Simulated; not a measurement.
# Ba2CoWO6: the cost of one run

Computed with an electronic-structure code (DFT r²SCAN, scalar-relativistic, plane waves, PAW, unless a step's input says otherwise).

## (1) Starting point

The structure is cubic, space group Fm-3m (No. 225). The conventional cell has a = 8.108 Å, b = 8.108 Å, c = 8.108 Å, α = 90.00°, β = 90.00°, γ = 90.00°. Ba (site symmetry -43m) has 12 O at 2.87 Å as nearest neighbours. Co (site symmetry m-3m) has 6 O at 2.13 Å as nearest neighbours. W (site symmetry m-3m) is surrounded by 6 O at 1.93 Å. O (site symmetry 4mm) is surrounded by 1 W at 1.93 Å and 1 Co at 2.13 Å.

Structure file:

```cif
data_structure
_symmetry_space_group_name_H-M 'Fm-3m'
_symmetry_Int_Tables_number 225
_cell_length_a 8.1080
_cell_length_b 8.1080
_cell_length_c 8.1080
_cell_angle_alpha 90.000
_cell_angle_beta 90.000
_cell_angle_gamma 90.000
_cell_volume 533.02
loop_
_atom_site_label
_atom_site_type_symbol
_atom_site_symmetry_multiplicity
_atom_site_Wyckoff_symbol
_atom_site_fract_x
_atom_site_fract_y
_atom_site_fract_z
_atom_site_occupancy
Ba1 Ba 8 c 0.25000 0.75000 0.75000 1
Co1 Co 4 a 0.00000 0.00000 0.00000 1
W1 W 4 b 0.50000 0.00000 0.00000 1
O1 O 24 e 0.26250 0.00000 0.00000 1
```

Starting moments: Co 3.00 μB.

## (2) First run, at the start cell

input.yaml reads:

```yaml
crystal:
  lattice:
    - [0.0, 4.053995, 4.053995]
    - [4.053995, 0.0, 4.053995]
    - [4.053995, 4.053995, 0.0]
  atoms:
    - { symbol: Ba, position: [0.25, 0.25, 0.25] }
    - { symbol: Ba, position: [0.75, 0.75, 0.75] }
    - { symbol: Co, position: [0.0, 0.0, 0.0], spin: 3.0 }
    - { symbol: W, position: [0.5, 0.5, 0.5] }
    - { symbol: O, position: [0.7375, 0.2625, 0.2625] }
    - { symbol: O, position: [0.2625, 0.7375, 0.2625] }
    - { symbol: O, position: [0.2625, 0.7375, 0.7375] }
    - { symbol: O, position: [0.7375, 0.2625, 0.7375] }
    - { symbol: O, position: [0.2625, 0.2625, 0.7375] }
    - { symbol: O, position: [0.7375, 0.7375, 0.2625] }
basis:
  ecutwfc: 420
  ecutrho_ratio: 4
kpoints:
  mp_grid: { grid: [4, 4, 4] }
hamiltonian:
  xc: pbe
scf:
  occupations: { method: gaussian, width: 0.05 }
output:
  forces: true
  stress: true
  eigenvalues: true
  populations: true
magnetization:
  spin_polarized: true
relax:
  f_tol: 0.03
  max_steps: 60
  cell: { stress_tol: 0.3 }
```

Started as:

```bash
$ dft run input.yaml --threads 8 --pin off --max-ram 22528MiB --backend cpu --events-out ev --progress --plain --runs-dir out
```

What time and memory should one allow on 8 threads of AMD EPYC 9R45 (Zen 5), shared host?

About 3.9 s, with a peak of 0.73 GiB.
